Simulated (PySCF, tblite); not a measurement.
**C₄H₁₀BClP₂: geometry, infrared bands and NMR shifts**

What infrared bands and NMR shifts should C₄H₁₀BClP₂ (`C=C/C=C\[B@-](P)([PH3+])Cl`) show?

The runs use tblite 0.8.0 and PySCF 2.14.0, with density-fitted response routines of our own; the level of theory stands in each step. All values are computed, except where a source is named. Atoms are numbered from 0 throughout.

## 1. Starting geometry

18 atoms, charge 0, multiplicity 1; geometry from: force field or distance geometry start.

Bonds of the start (Å): C0–C1 1.34, C1–C2 1.45, C2–C3 1.34, C3–B4 1.58, B4–P5 1.89, B4–P6 1.89, B4–Cl7 1.87, C0–H8 1.08, C0–H9 1.07, C1–H10 1.09, C2–H11 1.08, C3–H12 1.08, P5–H13 1.42, P5–H14 1.42, P6–H15 1.40, P6–H16 1.40, P6–H17 1.42.

## 2. Relaxing the molecule with GFN2-xTB

The job: settings as JSON, then the geometry in Å.

```
{"job": {"kind": "relax", "xc": "GFN2-xTB", "basis": "xTB"}, "charge": 0, "multiplicity": 1}
C      2.787500    -0.688000    -0.155900
C      1.508800    -0.286700    -0.125100
C      0.972500     0.554100    -1.176400
C     -0.293700     0.982300    -1.190300
B     -1.258600     0.565400    -0.014000
P     -0.790600     1.253200     1.679600
P     -1.599100    -1.291500     0.025400
Cl    -2.885000     1.372900    -0.466900
H      3.136900    -1.312500     0.656000
H      3.460200    -0.419600    -0.938400
H      0.891900    -0.610700     0.717000
H      1.659000     0.820000    -1.971300
H     -0.630800     1.608500    -2.005300
H     -1.364700     2.497500     2.060700
H     -0.539800     0.319800     2.723500
H     -2.980900    -1.485200    -0.023100
H     -0.963400    -1.971900    -1.022600
H     -1.118900    -1.901400     1.215600
```

Run with:

```sh
OMP_NUM_THREADS=1 python probes_run.py task.json out
```

This one command runs all jobs of the session in turn.

What it wrote:

```text
step      E/eV     max force
  0    -662.98023    2.458
  1    -663.19497    2.073
  2    -663.68264    2.989
  3    -664.08843    2.224
  4    -664.24070    1.690
  5    -664.34592    1.025
  6    -664.39160    0.532
  7    -664.42151    0.516
  8    -664.44284    0.451
  9    -664.46200    0.425
 10    -664.47704    0.313
 11    -664.48874    0.310
 12    -664.49864    0.335
 13    -664.50794    0.270
 14    -664.51593    0.274
 15    -664.52274    0.202
 16    -664.52773    0.214
 17    -664.53128    0.195
 18    -664.53430    0.123
 19    -664.53701    0.130
 20    -664.53955    0.174
 21    -664.54232    0.191
 22    -664.54534    0.160
 23    -664.54828    0.110
 24    -664.55082    0.155
 25    -664.55306    0.193
 26    -664.55538    0.186
 27    -664.55791    0.129
 28    -664.56023    0.116
 29    -664.56210    0.091
 30    -664.56382    0.107
 31    -664.56593    0.103
 32    -664.56841    0.119
 33    -664.57066    0.108
 34    -664.57240    0.103
 35    -664.57401    0.103
 36    -664.57593    0.104
 37    -664.57815    0.105
 38    -664.58049    0.125
 39    -664.58293    0.146
 40    -664.58582    0.145
 41    -664.58947    0.154
 42    -664.59365    0.163
 43    -664.59790    0.154
 44    -664.60226    0.156
 45    -664.60700    0.195
 46    -664.61230    0.228
 47    -664.61800    0.185
 48    -664.62324    0.181
 49    -664.62348    0.398
 50    -664.63284    0.247
 51    -664.63764    0.141
 52    -664.64407    0.159
 53    -664.64960    0.177
 54    -664.65509    0.206
 55    -664.66004    0.177
 56    -664.66294    0.210
 57    -664.66835    0.156
 58    -664.67342    0.139
 59    -664.67776    0.124
 60    -664.68116    0.123
 61    -664.68506    0.149
 62    -664.68911    0.147
 63    -664.69289    0.223
 64    -664.69663    0.192
 65    -664.70033    0.202
 66    -664.70401    0.109
 67    -664.70630    0.116
 68    -664.70821    0.098
 69    -664.70982    0.105
 70    -664.71232    0.107
 71    -664.71393    0.083
 72    -664.71558    0.081
 73    -664.71705    0.072
 74    -664.71904    0.092
 75    -664.72148    0.117
 76    -664.72353    0.120
 77    -664.72578    0.100
 78    -664.72795    0.097
 79    -664.73093    0.085
 80    -664.73283    0.089
 81    -664.73511    0.110
 82    -664.73648    0.085
 83    -664.73772    0.073
 84    -664.73881    0.059
 85    -664.73987    0.064
 86    -664.74072    0.079
 87    -664.74143    0.077
 88    -664.74224    0.064
 89    -664.74343    0.075
 90    -664.74478    0.081
 91    -664.74575    0.085
 92    -664.74661    0.064
 93    -664.74721    0.041
 94    -664.74762    0.042
 95    -664.74793    0.035
 96    -664.74823    0.036
 97    -664.74857    0.038
 98    -664.74900    0.048
 99    -664.74947    0.047
100    -664.74991    0.039
101    -664.75026    0.041
102    -664.75057    0.040
103    -664.75090    0.050
104    -664.75132    0.043
105    -664.75176    0.055
106    -664.75214    0.058
107    -664.75248    0.053
108    -664.75286    0.058
109    -664.75335    0.050
110    -664.75399    0.057
111    -664.75467    0.075
112    -664.75532    0.081
113    -664.75600    0.072
114    -664.75663    0.042
115    -664.75696    0.032
116    -664.75708    0.028
117    -664.75717    0.031
118    -664.75730    0.027
119    -664.75746    0.022
120    -664.75757    0.025
121    -664.75770    0.032
122    -664.75787    0.038
123    -664.75811    0.038
124    -664.75838    0.037
125    -664.75865    0.051
126    -664.75890    0.049
127    -664.75918    0.034
128    -664.75948    0.036
129    -664.75984    0.041
130    -664.76029    0.057
131    -664.76089    0.062
132    -664.76162    0.065
133    -664.76244    0.073
134    -664.76338    0.107
135    -664.76438    0.102
136    -664.76505    0.088
137    -664.76539    0.061
138    -664.76581    0.040
139    -664.76622    0.033
140    -664.76662    0.044
141    -664.76704    0.047
142    -664.76737    0.046
143    -664.76763    0.043
144    -664.76785    0.031
145    -664.76802    0.021
146    -664.76813    0.024
147    -664.76820    0.020
148    -664.76825    0.018
149    -664.76828    0.013
150    -664.76831    0.012
151    -664.76832    0.009
```

Relaxation path: (not every step is listed)

| step | energy from step 0 (eV) | largest force (eV/Å) |
| --- | --- | --- |
| 0 | 0.0000 | 2.4580 |
| 1 | -0.2147 | 2.0729 |
| 2 | -0.7024 | 2.9889 |
| 3 | -1.1082 | 2.2236 |
| 4 | -1.2605 | 1.6900 |
| 5 | -1.3657 | 1.0248 |
| 6 | -1.4114 | 0.5323 |
| 7 | -1.4413 | 0.5162 |
| 8 | -1.4626 | 0.4511 |
| 21 | -1.5621 | 0.1915 |
| 34 | -1.5922 | 0.1029 |
| 47 | -1.6378 | 0.1852 |
| 60 | -1.7009 | 0.1231 |
| 73 | -1.7368 | 0.0719 |
| 86 | -1.7605 | 0.0794 |
| 99 | -1.7692 | 0.0466 |
| 112 | -1.7751 | 0.0808 |
| 125 | -1.7784 | 0.0507 |
| 138 | -1.7856 | 0.0396 |
| 146 | -1.7879 | 0.0238 |
| 147 | -1.7880 | 0.0195 |
| 148 | -1.7880 | 0.0184 |
| 149 | -1.7880 | 0.0134 |
| 150 | -1.7881 | 0.0117 |
| 151 | -1.7881 | 0.0086 |

Distances of close pairs at the start and the end, largest changes first:

| bond | before (Å) | after (Å) | change (Å) |
| --- | --- | --- | --- |
| B4–P5 | 1.887 | 1.984 | +0.097 |
| B4–P6 | 1.888 | 1.957 | +0.069 |
| P5–H13 | 1.422 | 1.383 | -0.039 |
| P5–H14 | 1.423 | 1.389 | -0.034 |
| P6–H17 | 1.421 | 1.395 | -0.026 |
| P6–H16 | 1.402 | 1.376 | -0.026 |
| P6–H15 | 1.396 | 1.377 | -0.019 |
| C0–H9 | 1.066 | 1.078 | +0.012 |

The end geometry stands in the next job.

## 3. Harmonic vibrations with GFN2-xTB

The job: settings as JSON, then the geometry in Å.

```
{"job": {"kind": "ir", "xc": "GFN2-xTB", "basis": "xTB"}, "charge": 0, "multiplicity": 1}
C      2.938433    -0.817339    -0.299036
C      1.727635    -0.291343    -0.139169
C      1.128652     0.647539    -1.058567
C     -0.141595     1.067497    -0.979610
B     -1.214238     0.617563     0.089457
P     -0.911413     1.226598     1.952798
P     -1.498660    -1.318486     0.133191
Cl    -2.978868     0.826625    -0.511204
H      3.360375    -1.508063     0.410391
H      3.550113    -0.572654    -1.152061
H      1.139195    -0.541745     0.738645
H      1.776629     1.011387    -1.847057
H     -0.462983     1.790228    -1.721052
H     -1.040977     2.578317     1.689902
H     -2.236302     1.120529     2.355667
H     -2.585634    -1.663466     0.905299
H     -1.918069    -1.811861    -1.080876
H     -0.641052    -2.355008     0.501628
```

What it wrote:

```text
mode    cm-1     km/mol
  1      38.5      0.55
  2      72.0      3.24
  3      93.9      5.05
  4     111.9      3.62
  5     127.4      5.42
  6     156.7      4.75
  7     170.9      1.89
  8     181.6     21.35
  9     208.9      1.70
 10     243.9      3.49
 11     317.6      2.84
 12     354.3      1.58
 13     404.0      7.46
 14     430.7     11.33
 15     495.1      6.43
 16     522.5      1.41
 17     584.2      1.11
 18     661.7     17.53
 19     670.2     22.21
 20     753.1      1.25
 21     771.8     25.33
 22     817.3     41.96
 23     883.5      7.19
 24     922.0      3.21
 25     938.6      1.40
 26     970.7     21.55
 27    1011.3      3.68
 28    1031.6    104.99
 29    1070.7     41.90
 30    1078.9      9.65
 31    1120.1      0.96
 32    1138.7     13.70
 33    1244.4      3.40
 34    1273.6      0.60
 35    1342.5      0.18
 36    1414.1      0.31
 37    1621.7      4.03
 38    1660.0      2.69
 39    2265.1    239.85
 40    2296.2    106.64
 41    2383.6    101.26
 42    2418.3     93.70
 43    2436.6     99.07
 44    3006.0     53.25
 45    3032.6     30.25
 46    3047.9     56.76
 47    3099.9     19.30
 48    3129.6     36.23
```

Which atoms move in the most intense modes:

| cm⁻¹ | km/mol | atoms |
| --- | --- | --- |
| 1032 | 105.0 | H15 32 %, H16 30 %, H17 16 % |
| 2265 | 239.8 | H17 96 % |
| 2296 | 106.6 | H14 77 %, H13 19 % |
| 2384 | 101.3 | H13 77 %, H14 19 % |
| 2418 | 93.7 | H15 72 %, H16 25 % |
| 2437 | 99.1 | H16 72 %, H15 24 % |
| 3006 | 53.2 | H10 90 % |
| 3048 | 56.8 | H12 47 %, H11 44 % |

## 4. NMR shieldings: PBE0/pcSseg-1

Settings changed since step 3:

```diff
@@ -1,2 +1,2 @@
-{"job": {"kind": "ir", "xc": "GFN2-xTB", "basis": "xTB"}, "charge": 0, "multiplicity": 1}
+{"job": {"kind": "nmr", "xc": "PBE0", "basis": "pcSseg-1"}, "charge": 0, "multiplicity": 1}
 C      2.938433    -0.817339    -0.299036
```

With the program's defaults for keys left out, this is: GIAO PBE0/pcSseg-1 NMR shielding, non-relativistic, gas phase.

What it wrote:

```text
coarse grid: 16504 points
cycle   1  E = -1325.3654405046  dE =  8.914e-01  |g| = 4.162e-01  |ddm| = 3.959e+00
cycle   2  E = -1325.3659432525  dE = -5.027e-04  |g| = 4.331e-01  |ddm| = 1.338e+00
cycle   3  E = -1325.4192388963  dE = -5.330e-02  |g| = 7.852e-02  |ddm| = 7.263e-01
cycle   4  E = -1325.4203136813  dE = -1.075e-03  |g| = 5.006e-02  |ddm| = 1.424e-01
cycle   5  E = -1325.4209949006  dE = -6.812e-04  |g| = 7.540e-03  |ddm| = 5.569e-02
cycle   6  E = -1325.4210112730  dE = -1.637e-05  |g| = 2.350e-03  |ddm| = 1.513e-02
cycle   7  E = -1325.4210125980  dE = -1.325e-06  |g| = 4.286e-04  |ddm| = 3.585e-03
final grid: 145360 points
cycle   8  E = -1325.4674089484  dE = -3.993e-05  |g| = 7.468e-03  |ddm| = 3.976e-02
cycle   9  E = -1325.4674052089  dE =  3.739e-06  |g| = 8.088e-03  |ddm| = 1.916e-02
cycle  10  E = -1325.4674234988  dE = -1.829e-05  |g| = 1.408e-03  |ddm| = 1.176e-02
cycle  11  E = -1325.4674240115  dE = -5.128e-07  |g| = 4.363e-04  |ddm| = 2.171e-03
cycle  12  E = -1325.4674240626  dE = -5.101e-08  |g| = 9.022e-05  |ddm| = 4.574e-04
cycle  13  E = -1325.4674240646  dE = -2.041e-09  |g| = 2.605e-05  |ddm| = 1.215e-04
cycle  14  E = -1325.4674240648  dE = -1.601e-10  |g| = 9.613e-06  |ddm| = 4.037e-05
converged SCF energy = -1325.4674240648

GIAO shielding tensors (ppm)
atom      isotropic    diamagn.    paramagn.     s11        s22        s33       span
  0 C       62.543     251.650    -189.106    -43.241     69.275    161.597    204.838
  1 C       42.375     258.062    -215.687    -76.320     45.599    157.846    234.166
  2 C       40.763     252.216    -211.454    -67.789     47.267    142.811    210.600
  3 C       42.759     254.698    -211.939    -66.942     44.344    150.877    217.819
  4 B      114.387     182.554     -68.167     93.276    121.012    128.874     35.598
  5 P      528.647     965.663    -437.016    426.574    557.963    601.404    174.830
  6 P      487.371     966.583    -479.212    448.571    458.458    555.084    106.512
  7 Cl     831.495    1149.031    -317.536    759.955    810.185    924.344    164.389
  8 H       26.284      29.587      -3.303     23.343     25.209     30.301      6.959
  9 H       26.313      29.862      -3.549     23.284     25.424     30.232      6.948
 10 H       24.582      33.462      -8.880     19.547     22.773     31.426     11.880
 11 H       25.120      31.568      -6.448     22.926     23.711     28.723      5.798
 12 H       25.408      30.888      -5.480     23.051     23.741     29.431      6.379
 13 H       29.549      29.226       0.323     25.466     27.047     36.135     10.669
 14 H       30.141      30.472      -0.332     25.194     28.695     36.533     11.339
 15 H       27.902      30.045      -2.143     24.067     25.692     33.948      9.881
 16 H       27.945      29.909      -1.963     23.805     25.823     34.207     10.402
 17 H       26.993      29.356      -2.363     21.247     24.025     35.707     14.460
```

Wall time 43 s (1 thread of Arm Neoverse V1, shared host); peak memory 0.86 GiB.

The references, computed at this level on geometries of the same kind, shield at (ppm): 1H TMS 31.72, 13C TMS 186.9, 31P H3PO4 318.4, 11B BF3·OEt2 100.1, 35Cl HCl 950. Their shielding less the atom's gives the shift. The references are single molecules in the gas phase, so shifts against H2O, NH3, PH3, H3PO4 or CFCl3 are not on the usual liquid scales and can be off by tens of ppm. Atoms listed in one row are averaged.

| atoms | environment | σ (ppm) | δ (ppm) | δ scaled to CDCl3 |
| --- | --- | --- | --- | --- |
| C2 | alkene CH | 40.8 | 146.2 | 140.7 |
| C1 | alkene CH | 42.4 | 144.5 | 139.2 |
| C3 | alkene CH | 42.8 | 144.2 | 138.8 |
| C0 | terminal =CH2 carbon | 62.5 | 124.4 | 119.5 |
| H10 | hydrogen on an alkene CH | 24.58 | 7.13 | 6.83 |
| H11 | hydrogen on an alkene CH | 25.12 | 6.60 | 6.32 |
| H12 | hydrogen on an alkene CH | 25.41 | 6.31 | 6.05 |
| H8 | hydrogen on a terminal =CH2 carbon | 26.28 | 5.43 | 5.23 |
| H9 | hydrogen on a terminal =CH2 carbon | 26.31 | 5.40 | 5.20 |
| H15, H16, H17 | hydrogen on a phosphorus bonded to B | 27.61 | 4.10 | – |
| H13, H14 | hydrogen on a phosphorus bonded to B | 29.84 | 1.87 | – |
| B4 | boron bonded to C, Cl, 2 P | 114.4 | -14.3 | – |
| P6 | phosphorus bonded to B, 3 H | 487.4 | -169.0 | – |
| P5 | phosphorus bonded to B, 2 H | 528.6 | -210.3 | – |
| Cl7 | chlorine bonded to B | 831 | 118 | – |

The scaled column applies a straight-line fit of computed shieldings to shifts measured in CDCl3, with any fitted terms for Cl, Br or S neighbours (root-mean-square error 0.16 ppm for H, 1.9 ppm for C).

Charges from the same density, by scheme (e):

| atoms | Mulliken | IAO | Hirshfeld | ESP fit |
| --- | --- | --- | --- | --- |
| C0 | -0.13 | -0.31 | -0.10 | -0.53 |
| C1 | -0.24 | -0.14 | -0.05 | 0.03 |
| C2 | -0.08 | -0.15 | -0.06 | -0.09 |
| C3 | -0.24 | -0.26 | -0.13 | -0.37 |
| B4 | -0.15 | -0.25 | 0.00 | 0.27 |
| P5 | 0.01 | 0.01 | -0.04 | -0.44 |
| P6 | 0.14 | 0.56 | 0.28 | 0.24 |
| Cl7 | -0.29 | -0.23 | -0.14 | -0.31 |

Mayer bond orders: C0–C1 1.92, C1–C2 1.09, C2–C3 1.84, C3–B4 0.95, B4–P5 1.05, B4–P6 0.76, B4–Cl7 0.82.

## 5. Results

| quantity | value |
| --- | --- |
| strongest single infrared mode (GFN2-xTB) | 2265 cm⁻¹, 240 km/mol |
| zero-point energy (GFN2-xTB) | 77.2 kcal/mol |
| 13C shifts against TMS (PBE0/pcSseg-1) | 146.2, 144.5, 144.2, 124.4 ppm |
| 1H shifts against TMS (PBE0/pcSseg-1, means over atoms taken as alike) | 7.13, 6.60, 6.31, 5.43, 5.40, 4.10, 1.87 ppm |
| 11B shifts against BF3·OEt2 (PBE0/pcSseg-1) | -14.3 ppm |
| 31P shifts against H3PO4 (PBE0/pcSseg-1) | -169.0, -210.3 ppm |
| 35Cl shifts against HCl (PBE0/pcSseg-1) | 118 ppm |

**Reading.** Relaxing lowered the energy by 1.788 eV in 151 steps; the close pair that moved most is B4–P5, from 1.887 to 1.984 Å. All 48 modes are real, so the xTB geometry is a minimum. The strongest single mode, at 2265 cm⁻¹, moves mainly H17. Unscaled tight-binding wavenumbers are off by several per cent, some by more. Its intensities can rank the bands wrongly. At PBE0/pcSseg-1: Shielding is most anisotropic at C1 (span 234 ppm, paramagnetic term -216 ppm).
